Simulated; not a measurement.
# TiAl6Ni5: properties of a relaxed candidate, part 2 of 3

The task, for TiAl6Ni5: compute bands, density of states and charges, tighten the relaxation and test it by its phonons.

DFT PBE, scalar-relativistic, plane waves, PAW. Earlier steps stand in the parts before.

## 5. A stricter relaxation, on the response runs' mesh and smearing

File input.yaml:

```yaml
crystal:
  lattice:
    - [4.081215672, 0.0, 0.0]
    - [0.0, 4.081215672, 0.0]
    - [0.0, 0.0, 9.251650067]
  atoms:
    - { symbol: Ti, position: [0.5, 0.5, 0.5] }
    - { symbol: Al, position: [0.0, 0.5, 0.0] }
    - { symbol: Al, position: [0.5, 0.0, 0.0] }
    - { symbol: Al, position: [0.0, 0.5, 0.3137106645] }
    - { symbol: Al, position: [0.5, 0.0, 0.3137106645] }
    - { symbol: Al, position: [0.0, 0.5, 0.6862893355] }
    - { symbol: Al, position: [0.5, 0.0, 0.6862893355] }
    - { symbol: Ni, position: [0.5, 0.5, 0.1605723883] }
    - { symbol: Ni, position: [0.0, 0.0, 0.1530284283] }
    - { symbol: Ni, position: [0.0, 0.0, 0.5] }
    - { symbol: Ni, position: [0.5, 0.5, 0.8394276117] }
    - { symbol: Ni, position: [0.0, 0.0, 0.8469715717] }
basis:
  ecutwfc: 420
kpoints:
  mp_grid: { grid: [10, 10, 4] }
hamiltonian:
  xc: pbe
scf:
  occupations: { method: fermi_dirac, width: 0.15 }
output:
  forces: true
  stress: true
  eigenvalues: true
relax:
  adjacent_minimum: "off"
  f_tol: 0.001
  max_steps: 60
  cell: { stress_tol: 0.01 }
```

The run is started by

```
dft run input.yaml --threads 4 --pin off --max-ram 8192MiB --backend cpu --events-out ev --progress --plain --runs-dir out
```

Log:

```text
Warning: RAYON_NUM_THREADS=4 ignored (pool sized by the plan → 4); use --threads N
band count auto-derived: 73 (N_el = 120.0; filled up to band 60; 72 by the electrons, moments and atoms)
Engine: dft, x86_64-unknown-linux-gnu
Pseudopotentials: kind: paw
Pseudopotential: Ti, paw, valence charge 12, recommended cutoff 420 eV (normal), Ti.paw
Pseudopotential: Al, paw, valence charge 3, recommended cutoff 420 eV (normal), Al.paw
Pseudopotential: Ni, paw, valence charge 18, recommended cutoff 420 eV (normal), Ni.paw
Functional definition: PBE
  parameter kappa = 0.804
  parameter beta = 0.06672455060314922
  exchange = pbe_x(kappa = kappa, mu = beta*pi^2/3)
  correlation = pbe_c(beta = beta)
Crystal: 12 atoms, lattice volume = 154.098 Å³
Basis set: ecut = 420 eV, 3023 PW (Γ), exchange–correlation on 60×60×128 points (8 copies of the dense FFT grid, shifted against one another)
Bands: 73, of which v1, the nominal top of the filled ones, is band 60 counted from 1 (59 counted from 0)
Symmetry: 16 space group operations
Space group: P4/mmm (ITA 123), of the structure as read, at distance tolerance 5.4e-5 Å
k-points: 63 of 400
Non-local potential: Ti, projectors of the file, l = 0: 3, l = 1: 2, l = 2: 3, l = 3: 1
Non-local potential: Al, projectors of the file, l = 0: 2, l = 1: 2, l = 2: 1
Non-local potential: Ni, projectors of the file, l = 0: 3, l = 1: 2, l = 2: 3, l = 3: 1
PAW form: soft (Blöchl's): semilocal exchange-correlation on the pseudo side does not see the compensation charge
PAW one-centre angular grid: Ti, 590 points (default); XC on 64 Gauss nodes
PAW one-centre angular grid: Al, 110 points (default); XC on 64 Gauss nodes
PAW one-centre angular grid: Ni, 590 points (default); XC on 64 Gauss nodes
Initial density: superposition of atomic densities (neutral atoms: chi_scale 0, normalization atom), corrected by the library's trained network
Initial wavefunctions: pseudopotential atomic-orbital guess
Functional: x = pbe(κ = 0.804, μ = 0.2195149727645171), c = pbe(β = 0.06672455060314922)
SCF iter   1: F=—  HF=-34930.227496 eV  |F-HF|=—  |Δ(HF+E_count)|=         —  Δρ=5.29e-3  dr2=1.16e-1  ethr=1.77e-3  ⟨swp⟩=8.8  Hψ=19705  notcnv=0
preconditioner: auto → Kerker (q_TF=auto, 2.617 Å⁻¹)  [metal: Δε(μ)=0.022 eV  Ē_g=5.647 eV  σ=0.150 eV  W_gap=0.04  n_scr=54 (ndim 8)  ℏωp=25.4 eV  f_vac=0.000  D(μ)=6.19/eV (n_scr^D=54)]
SCF iter   2: F=—  HF=-34930.224344 eV  |F-HF|=—  |Δ(HF+E_count)|=   3.15e-3  Δρ=3.31e-3  dr2=4.99e-2  ethr=9.68e-5  ⟨swp⟩=1.2  Hψ=5326  notcnv=0
SCF iter   3: F=—  HF=-34930.221914 eV  |F-HF|=—  |Δ(HF+E_count)|=   2.43e-3  Δρ=2.01e-3  dr2=3.56e-3  ethr=4.16e-5  ⟨swp⟩=1.0  Hψ=4601  notcnv=0
SCF iter   4: F=—  HF=-34930.221437 eV  |F-HF|=—  |Δ(HF+E_count)|=   4.78e-4  Δρ=4.85e-4  dr2=5.94e-4  ethr=2.97e-6  ⟨swp⟩=2.0  Hψ=7016  notcnv=0
SCF iter   5: F=—  HF=-34930.221388 eV  |F-HF|=—  |Δ(HF+E_count)|=   4.89e-5  Δρ=8.97e-5  dr2=5.62e-5  ethr=4.95e-7  ⟨swp⟩=1.5  Hψ=5184  notcnv=0
SCF iter   6: F=—  HF=-34930.221664 eV  |F-HF|=—  |Δ(HF+E_count)|=   2.77e-4  Δρ=6.43e-5  dr2=8.71e-6  ethr=4.69e-8  ⟨swp⟩=2.1  Hψ=6711  notcnv=0
SCF iter   7: F=—  HF=-34930.221664 eV  |F-HF|=—  |Δ(HF+E_count)|=   3.78e-7  Δρ=5.39e-5  dr2=3.11e-6  ethr=7.25e-9  ⟨swp⟩=1.7  Hψ=5340  notcnv=0
SCF iter   8: F=—  HF=-34930.221664 eV  |F-HF|=—  |Δ(HF+E_count)|=   3.22e-7  Δρ=1.08e-5  dr2=1.20e-7  ethr=2.59e-9  ⟨swp⟩=2.0  Hψ=5289  notcnv=0
SCF iter   9: F=-34930.221664 eV  HF=-34930.221664 eV  |F-HF|=7.94e-9  |Δ(HF+E_count)|=   1.71e-8  Δρ=3.09e-6  dr2=1.13e-8  ethr=8.33e-11  ⟨swp⟩=5.4  Hψ=17683  notcnv=0
SCF 1 converged in 9 iterations: F = -34930.221664 eV  dr2 = 1.13e-8
relax step   1: F+E_penalty+E_count = -34930.22166364 eV  Δ(F+E_penalty+E_count) = +0.000e0 eV  max|allowed force component| = 3.355e-2 eV/Å  Δτ_max = 0.0000 Å  P = +0.203 GPa  Ω = 154.098 Å³  (9 SCF iters, dr2 threshold 1.00e-7 eV, accepted)
Crystal: 12 atoms, lattice volume = 154.324 Å³
Initial density: handed on by an earlier stage of this run
Initial wavefunctions: those handed on with the density
iter 1 solved again at ethr=4.05e-6 eV; its pass at ethr=3.10e-3 eV (dr2=4.86e-3 eV) is discarded
SCF iter   1: F=—  HF=-34930.223212 eV  |F-HF|=—  |Δ(HF+E_count)|=         —  Δρ=9.78e-4  dr2=4.75e-3  ethr=4.05e-6  ⟨swp⟩=2.2  Hψ=20067  notcnv=0
preconditioner: auto → Kerker (q_TF=auto, 2.616 Å⁻¹)  [metal: Δε(μ)=0.009 eV  Ē_g=5.665 eV  σ=0.150 eV  W_gap=0.01  n_scr=54 (ndim 8)  ℏωp=25.4 eV  f_vac=0.000  D(μ)=6.16/eV (n_scr^D=54)]
SCF iter   2: F=—  HF=-34930.223084 eV  |F-HF|=—  |Δ(HF+E_count)|=   1.28e-4  Δρ=4.83e-4  dr2=1.59e-3  ethr=3.96e-6  ⟨swp⟩=1.0  Hψ=4599  notcnv=0
SCF iter   3: F=—  HF=-34930.223006 eV  |F-HF|=—  |Δ(HF+E_count)|=   7.83e-5  Δρ=1.36e-4  dr2=6.85e-5  ethr=1.33e-6  ⟨swp⟩=1.0  Hψ=4601  notcnv=0
SCF iter   4: F=—  HF=-34930.223253 eV  |F-HF|=—  |Δ(HF+E_count)|=   2.48e-4  Δρ=7.83e-5  dr2=8.01e-6  ethr=5.71e-8  ⟨swp⟩=2.2  Hψ=5531  notcnv=0
iter 5 did not close the SCF: its close was put off for the readings that it lacked (scf_convergence_deferred on its scf_iter line)
SCF iter   5: F=-34930.223252 eV  HF=-34930.223252 eV  |F-HF|=6.82e-7  |Δ(HF+E_count)|=   1.13e-6  Δρ=1.82e-5  dr2=7.14e-7  ethr=6.68e-9  ⟨swp⟩=2.0  Hψ=6382  notcnv=0
SCF iter   6: F=-34930.223252 eV  HF=-34930.223252 eV  |F-HF|=1.47e-7  |Δ(HF+E_count)|=   1.21e-7  Δρ=9.26e-6  dr2=1.50e-7  ethr=5.95e-10  ⟨swp⟩=3.2  Hψ=17516  notcnv=0
SCF 2 converged in 6 iterations: F = -34930.223252 eV  dr2 = 1.50e-7
relax step   2: F+E_penalty+E_count = -34930.22325209 eV  Δ(F+E_penalty+E_count) = -1.588e-3 eV  max|allowed force component| = 3.477e-2 eV/Å  Δτ_max = 0.0033 Å  P = +0.032 GPa  Ω = 154.324 Å³  energy of the carried Pulay correction = -8.235e-5 eV  (6 SCF iters, dr2 threshold 8.00e-7 eV, accepted)
Crystal: 12 atoms, lattice volume = 154.385 Å³
iter 1 solved again at ethr=1.40e-6 eV; its pass at ethr=3.10e-3 eV (dr2=1.68e-3 eV) is discarded
SCF iter   1: F=—  HF=-34930.224986 eV  |F-HF|=—  |Δ(HF+E_count)|=         —  Δρ=1.11e-3  dr2=1.54e-3  ethr=1.40e-6  ⟨swp⟩=2.5  Hψ=20535  notcnv=0
preconditioner: auto → Kerker (q_TF=auto, 2.616 Å⁻¹)  [metal: Δε(μ)=0.004 eV  Ē_g=5.657 eV  σ=0.150 eV  W_gap=0.01  n_scr=54 (ndim 8)  ℏωp=25.4 eV  f_vac=0.000  D(μ)=6.31/eV (n_scr^D=56)]
SCF iter   2: F=—  HF=-34930.224708 eV  |F-HF|=—  |Δ(HF+E_count)|=   2.78e-4  Δρ=5.34e-4  dr2=4.78e-4  ethr=1.28e-6  ⟨swp⟩=1.1  Hψ=4605  notcnv=0
SCF iter   3: F=—  HF=-34930.224564 eV  |F-HF|=—  |Δ(HF+E_count)|=   1.44e-4  Δρ=2.13e-4  dr2=7.26e-5  ethr=3.98e-7  ⟨swp⟩=2.0  Hψ=6680  notcnv=0
SCF iter   4: F=—  HF=-34930.224785 eV  |F-HF|=—  |Δ(HF+E_count)|=   2.21e-4  Δρ=6.54e-5  dr2=6.47e-6  ethr=6.05e-8  ⟨swp⟩=2.0  Hψ=6940  notcnv=0
SCF iter   5: F=—  HF=-34930.224783 eV  |F-HF|=—  |Δ(HF+E_count)|=   1.28e-6  Δρ=2.61e-5  dr2=9.42e-7  ethr=5.39e-9  ⟨swp⟩=2.1  Hψ=6941  notcnv=0
SCF iter   6: F=-34930.224783 eV  HF=-34930.224783 eV  |F-HF|=3.64e-8  |Δ(HF+E_count)|=   8.00e-8  Δρ=5.71e-6  dr2=3.32e-8  ethr=1.41e-10  ⟨swp⟩=5.7  Hψ=18472  notcnv=0
SCF 3 converged in 6 iterations: F = -34930.224783 eV  dr2 = 3.32e-8
relax step   3: F+E_penalty+E_count = -34930.22478330 eV  Δ(F+E_penalty+E_count) = -1.531e-3 eV  max|allowed force component| = 1.577e-2 eV/Å  Δτ_max = 0.0084 Å  P = +0.039 GPa  Ω = 154.385 Å³  energy of the carried Pulay correction = -1.048e-4 eV  (6 SCF iters, dr2 threshold 1.69e-7 eV, accepted)
[... 11 lines left out ...]
relax step   4: F+E_penalty+E_count = -34930.22478104 eV  Δ(F+E_penalty+E_count) = +2.264e-6 eV  max|allowed force component| = 8.207e-3 eV/Å  Δτ_max = 0.0047 Å  P = -0.081 GPa  Ω = 154.537 Å³  energy of the carried Pulay correction = -1.600e-4 eV  (6 SCF iters, dr2 threshold 1.56e-8 eV, accepted)
[... 10 lines left out ...]
relax step   5: F+E_penalty+E_count = -34930.22485752 eV  Δ(F+E_penalty+E_count) = -7.648e-5 eV  max|allowed force component| = 6.577e-3 eV/Å  Δτ_max = 0.0021 Å  P = +0.081 GPa  Ω = 154.364 Å³  energy of the carried Pulay correction = -9.708e-5 eV  (6 SCF iters, dr2 threshold 2.35e-8 eV, accepted)
[... 10 lines left out ...]
relax step   6: F+E_penalty+E_count = -34930.22486284 eV  Δ(F+E_penalty+E_count) = -5.321e-6 eV  max|allowed force component| = 2.170e-3 eV/Å  Δτ_max = 0.0011 Å  P = -0.001 GPa  Ω = 154.443 Å³  energy of the carried Pulay correction = -1.259e-4 eV  (6 SCF iters, dr2 threshold 2.28e-8 eV, accepted)
[... 11 lines left out ...]
relax step   7: F+E_penalty+E_count = -34930.22486400 eV  Δ(F+E_penalty+E_count) = -1.158e-6 eV  max|allowed force component| = 8.947e-5 eV/Å  Δτ_max = 0.0003 Å  P = +0.000 GPa  Ω = 154.445 Å³  energy of the carried Pulay correction = -1.266e-4 eV  (7 SCF iters, dr2 threshold 2.94e-10 eV, accepted)
Initial wavefunctions: pseudopotential atomic-orbital guess (no wavefunctions were taken with the density)
iter 1 solved again at ethr=2.00e-6 eV; its pass at ethr=3.10e-3 eV (dr2=2.40e-3 eV) is discarded
SCF iter   1: F=—  HF=-34930.224636 eV  |F-HF|=—  |Δ(HF+E_count)|=         —  Δρ=1.97e-4  dr2=1.26e-6  ethr=2.00e-6  ⟨swp⟩=2.1  Hψ=27895  notcnv=0
eigensolver tolerance schedule: the retry pair's looser diagonalisation over-reported the residual by 1903.53 of it (diagonalisation noise at an unbounded share of the residual, at the tolerance the schedule requests for it); recorded, not acted on — ethr = c·dr2/N_el stays at c = 1.0e-1
SCF iter   2: F=—  HF=-34930.224959 eV  |F-HF|=—  |Δ(HF+E_count)|=   3.22e-4  Δρ=1.00e-4  dr2=3.30e-7  ethr=1.05e-9  ⟨swp⟩=2.2  Hψ=8561  notcnv=0
SCF iter   3: F=—  HF=-34930.224991 eV  |F-HF|=—  |Δ(HF+E_count)|=   3.24e-5  Δρ=4.73e-6  dr2=1.59e-8  ethr=2.75e-10  ⟨swp⟩=1.0  Hψ=4599  notcnv=0
SCF iter   4: F=—  HF=-34930.224991 eV  |F-HF|=—  |Δ(HF+E_count)|=   1.18e-8  Δρ=5.19e-7  dr2=1.48e-10  ethr=1.33e-11  ⟨swp⟩=2.0  Hψ=6816  notcnv=0
SCF iter   5: F=—  HF=-34930.224991 eV  |F-HF|=—  |Δ(HF+E_count)|=  3.20e-10  Δρ=2.80e-7  dr2=7.65e-11  ethr=1.00e-12  ⟨swp⟩=1.7  Hψ=4756  notcnv=0
iter 6 did not close the SCF: its close was put off for the readings that it lacked (scf_convergence_deferred on its scf_iter line)
SCF iter   6: F=-34930.224991 eV  HF=-34930.224991 eV  |F-HF|=7.28e-12  |Δ(HF+E_count)|=  7.28e-12  Δρ=4.44e-8  dr2=2.64e-12  ethr=1.00e-12  ⟨swp⟩=1.0  Hψ=4599  notcnv=0
iter 7 did not close the SCF: its close was put off for the readings that it lacked (scf_convergence_deferred on its scf_iter line)
SCF iter   7: F=-34930.224991 eV  HF=-34930.224991 eV  |F-HF|=7.28e-12  |Δ(HF+E_count)|=    0.00e0  Δρ=1.47e-8  dr2=3.15e-13  ethr=1.00e-12  ⟨swp⟩=1.0  Hψ=4599  notcnv=0
iter 8 did not close the SCF: its close was put off for the readings that it lacked (scf_convergence_deferred on its scf_iter line)
SCF iter   8: F=-34930.224991 eV  HF=-34930.224991 eV  |F-HF|=7.28e-12  |Δ(HF+E_count)|=  1.46e-11  Δρ=1.13e-8  dr2=1.55e-13  ethr=1.00e-12  ⟨swp⟩=1.0  Hψ=4599  notcnv=0
iter 9 did not close the SCF: its close was put off for the readings that it lacked (scf_convergence_deferred on its scf_iter line)
SCF iter   9: F=-34930.224991 eV  HF=-34930.224991 eV  |F-HF|=1.46e-11  |Δ(HF+E_count)|=  1.46e-11  Δρ=2.28e-9  dr2=8.18e-15  ethr=1.00e-12  ⟨swp⟩=1.0  Hψ=4599  notcnv=0
SCF iter  10: F=-34930.224991 eV  HF=-34930.224991 eV  |F-HF|=7.28e-12  |Δ(HF+E_count)|=  1.46e-11  Δρ=8.34e-10  dr2=1.02e-15  ethr=1.00e-12  ⟨swp⟩=2.7  Hψ=13493  notcnv=0
SCF 8 converged in 10 iterations: F = -34930.224991 eV  dr2 = 1.02e-15
relax step   8: F+E_penalty+E_count = -34930.22499096 eV  Δ(F+E_penalty+E_count) = -1.270e-4 eV  max|allowed force component| = 1.258e-4 eV/Å  Δτ_max = 0.0000 Å  P = +0.002 GPa  Ω = 154.445 Å³  stress off target by 5.18e-3 GPa  SCF on the basis re-selected at this cell (its energy is not comparable with the rows above)  (10 SCF iters)
basis re-selected at this cell: Δ(F+E_penalty+E_count) = -1.270e-4 eV, ΔP = +0.001 GPa vs the last step (what re-selecting the basis moved, of the pressure what is left beyond the Pulay correction that the steps carried, after the strain that the cell walked since its last selection, with what the two solves' SCF thresholds leave and, on support functions, any second-order correction that the steps lacked; it is no measure of the basis error at this ecutwfc). This SCF's stress stands 5.18e-3 GPa from its target on what of the cell is left free (relax.cell.stress_tol is 1.00e-2 GPa) and its largest allowed force component is 1.26e-4 eV/Å (relax.f_tol is 1.00e-3 eV/Å): within both
SCF converged after 10 iterations
Free energy (F): -34930.224991 eV
Harris-Foulkes:  -34930.224991 eV  (|F-HF|=7.28e-12)
Internal energy: -34929.748436 eV  (E = F + TS)
E sigma→0 (E₀):  -34929.986713 eV
Entropy (-TS):   -0.476555 eV (-39.713 meV/atom)
Fermi energy:    13.126808 eV
--- Per-component energies (eV) ---
  E_band       = -1902.836621
  E_kinetic    = 1847.113790
  E_local      = -24356.714917  (includes V_loc(G=0)·N_el)
  E_nonlocal   = 3257.850912
  E_hartree    = 10525.171622
  E_xc         = -767.257054
  E_vxc        = -852.231554  (∫ρ·V_xc dr)
  E_paw        = -12016.722175  (= ΣΔE_a)
  E_vpaw       = -2849.200739  (= ΣTr[D̂ρ^β])
  E_aug_tail   = 0.002646  (compensation charges beyond the density's cutoff)
  E_ewald      = -13419.193260
  E_smearing   = -0.476555  (= −TS)
  E_closure    = 0.000000  (closes the sum)
  Σ components = -34930.224991   (vs F -34930.224991, Δ=0.00e0)
--- Forces (eV/Å), atoms counted from 1 ---
  atom   1  Ti     0.00000000     0.00000000     0.00000000
  atom   2  Al     0.00000000     0.00000000     0.00000000
  atom   3  Al    -0.00000000     0.00000000     0.00000000
  atom   4  Al     0.00000000     0.00000000    -0.00012584
  atom   5  Al     0.00000000     0.00000000    -0.00012584
  atom   6  Al     0.00000000     0.00000000     0.00012584
  atom   7  Al     0.00000000     0.00000000     0.00012584
  atom   8  Ni     0.00000000     0.00000000     0.00006472
  atom   9  Ni     0.00000000     0.00000000     0.00001153
  atom  10  Ni     0.00000000     0.00000000     0.00000000
  atom  11  Ni     0.00000000     0.00000000    -0.00006472
  atom  12  Ni     0.00000000     0.00000000    -0.00001153
  max |Σ_I F_I| component: 1.73e-18 eV/Å
--- Stress (GPa, compression-positive) ---
       -0.000259       0.000000       0.000000
        0.000000      -0.000259       0.000000
        0.000000       0.000000       0.005185
  P = ⅓ Tr σ = 0.0016 GPa (0.016 kbar)
--- Band table (eV; the first three rows and the last of 63) ---
  k-point 0: bands = ["-90.3574", "-90.3571", "-90.0947", "-90.0937", "-90.0694", "-50.7916", "-50.7853", "-50.7545", "-50.7545", "-50.7540", "-50.7540", "-50.5182", "-50.5182", "-50.5170", "-50.5170", "-50.5080", "-50.4975", "-50.4931", "-50.4492", "-50.4492", "-43.4418", "-19.7736", "-19.7736", "-19.7316", "2.3141", "3.9417", "4.5876", "8.0427", "8.4302", "8.6752", "8.7663", "9.2368", "9.2368", "9.4708", "9.6262", "9.6262", "9.9819", "10.0615", "10.1464", "10.2141", "10.6610", "10.6610", "10.8956", "11.0336", "11.0336", "11.0435", "11.0435", "11.3856", "11.4041", "11.4041", "11.5878", "11.6376", "11.6985", "12.1014", "12.1208", "12.5541", "12.7155", "12.7155", "13.2290", "13.8016", "14.3239", "14.3239", "14.4014", "14.4014", "14.7025", "14.9134", "14.9710", "15.5938", "15.7678", "16.8218", "16.8342", "17.4319", "18.3824"]
  k-point 1: bands = ["-90.3574", "-90.3571", "-90.0947", "-90.0937", "-90.0694", "-50.7916", "-50.7853", "-50.7545", "-50.7545", "-50.7540", "-50.7540", "-50.5182", "-50.5182", "-50.5170", "-50.5170", "-50.5081", "-50.4970", "-50.4934", "-50.4492", "-50.4492", "-43.4418", "-19.7736", "-19.7736", "-19.7316", "2.3872", "3.5147", "5.2144", "7.4927", "8.0694", "8.6128", "9.2055", "9.2055", "9.4258", "9.5121", "9.7403", "9.7403", "9.9867", "10.1059", "10.1743", "10.2071", "10.3773", "10.3773", "10.8980", "11.0098", "11.0098", "11.0820", "11.2993", "11.2993", "11.4896", "11.4896", "11.5878", "11.6375", "11.9611", "12.1014", "12.1208", "12.6123", "12.6123", "12.7360", "13.2320", "13.7975", "13.7975", "13.8793", "14.6820", "14.9137", "15.0805", "15.0805", "15.0927", "15.5476", "15.9117", "15.9787", "16.9546", "16.9783", "18.3177"]
  k-point 2: bands = ["-90.3574", "-90.3571", "-90.0947", "-90.0937", "-90.0694", "-50.7916", "-50.7853", "-50.7545", "-50.7545", "-50.7540", "-50.7540", "-50.5182", "-50.5182", "-50.5170", "-50.5170", "-50.5083", "-50.4965", "-50.4939", "-50.4492", "-50.4492", "-43.4418", "-19.7736", "-19.7736", "-19.7316", "2.4897", "3.2250", "5.9703", "6.6303", "8.1014", "8.5490", "9.1810", "9.1810", "9.5495", "9.7050", "9.9656", "9.9656", "9.9919", "10.0667", "10.0667", "10.1247", "10.1997", "10.2582", "10.8587", "10.9003", "11.0038", "11.0038", "11.3600", "11.3600", "11.5877", "11.6374", "11.7143", "11.7143", "12.0792", "12.1014", "12.1208", "12.4460", "12.4460", "13.0413", "13.2350", "13.5972", "13.5972", "13.9794", "14.6901", "14.9140", "15.2450", "15.2671", "15.4988", "15.4988", "15.5214", "16.1228", "16.5739", "16.8422", "17.7573"]
  k-point 62: bands = ["-90.3574", "-90.3571", "-90.0947", "-90.0937", "-90.0694", "-50.7915", "-50.7853", "-50.7549", "-50.7549", "-50.7543", "-50.7543", "-50.5182", "-50.5182", "-50.5169", "-50.5169", "-50.5081", "-50.4965", "-50.4939", "-50.4494", "-50.4494", "-43.4408", "-19.7861", "-19.7861", "-19.7286", "6.5411", "6.5411", "6.8405", "6.8779", "7.2314", "7.2314", "7.3819", "7.7156", "7.8462", "7.8462", "9.8715", "10.0574", "10.0747", "10.2386", "10.4216", "10.4646", "10.4646", "10.4763", "10.7627", "10.7627", "10.8411", "10.8756", "10.8756", "10.9023", "10.9967", "11.0169", "11.0393", "11.0930", "11.1696", "11.1696", "11.4634", "11.5107", "11.5107", "12.0734", "12.2315", "12.3896", "12.5108", "12.9699", "12.9699", "13.3364", "14.3484", "14.9027", "15.3478", "16.1660", "16.1660", "16.5352", "18.1266", "18.4861", "18.4861"]
--- Relaxed structure (7 steps of the walk, 7 accepted, 1 SCFs on fresh bases) ---
  F+E_penalty+E_count = -34930.22499096 eV   max|allowed force component| = 1.258e-4 eV/Å   (the final SCF, on the basis selected at the relaxed cell)
  cell:  # Å, volume = 154.4454 Å³
    - [4.066264803517703, -1.3730380904623355e-34, 0.0]
    - [-1.3730380904623355e-34, 4.066264803517703, 0.0]
    - [0.0, 0.0, 9.34078926657078]
  atoms:
    - { symbol: Ti, position: [0.5, 0.5, 0.49999999999999994] }
    - { symbol: Al, position: [-1.959879392846575e-34, 0.5, -1.8555105601020297e-20] }
    - { symbol: Al, position: [0.5, -1.367545267454374e-35, -1.8555105601020297e-20] }
    - { symbol: Al, position: [-1.3679293015086996e-35, 0.5, 0.3133009282639965] }
    - { symbol: Al, position: [0.5, 1.6048783130277527e-35, 0.3133009282639965] }
    - { symbol: Al, position: [-3.0730405027155e-35, 0.5, 0.6866990717360036] }
    - { symbol: Al, position: [0.5, -1.3445032241948224e-35, 0.6866990717360036] }
    - { symbol: Ni, position: [0.5, 0.5, 0.1615243713436871] }
    - { symbol: Ni, position: [-8.888852221426267e-35, 1.1175390980882408e-36, 0.15140617500813333] }
    - { symbol: Ni, position: [3.7186017480372647e-34, 9.965683709755968e-36, 0.49999999999999994] }
    - { symbol: Ni, position: [0.5, 0.5, 0.8384756286563128] }
    - { symbol: Ni, position: [-8.907285856033908e-35, -2.0161787852107452e-36, 0.8485938249918669] }
```

It took 6 min on 4 threads of Intel Xeon at 2.50GHz (Skylake/Cascade Lake), shared host; peak memory 0.99 GiB.

Step by step:

| step | E - E(step 1) (eV/cell) | largest force component (eV/Å) | pressure (GPa) | volume (Å³) |
| --- | --- | --- | --- | --- |
| 1 | 0.0000 | 0.0336 | 0.20 | 154.10 |
| 2 | -0.0016 | 0.0348 | 0.03 | 154.32 |
| 3 | -0.0031 | 0.0158 | 0.04 | 154.39 |
| 4 | -0.0031 | 0.0082 | -0.08 | 154.54 |
| 5 | -0.0032 | 0.0066 | 0.08 | 154.36 |
| 6 | -0.0032 | 0.0022 | 0.00 | 154.44 |
| 7 | -0.0032 | 0.0001 | 0.00 | 154.45 |
| 8 | -0.0033 | 0.0001 | 0.00 | 154.45 |

Step 1 is the start. Step 8 repeats the geometry before it on a plane-wave basis chosen anew for that cell, so its energy need not be comparable with the rows above.

|  | before | after | change |
| --- | --- | --- | --- |
| a (Å) | 4.081 | 4.066 | -0.4 % |
| b (Å) | 4.081 | 4.066 | -0.4 % |
| c (Å) | 9.252 | 9.341 | +1.0 % |
| volume (Å³/atom) | 12.84 | 12.87 | +0.2 % |
| shortest distance (Å) | 2.484 | 2.477 | -0.3 % |
| space group (0.01 Å) | P4/mmm | P4/mmm | same |

The run keeps the 16 symmetry operations of the start, so it could not have lowered the symmetry.

[end of part 2 of 3]
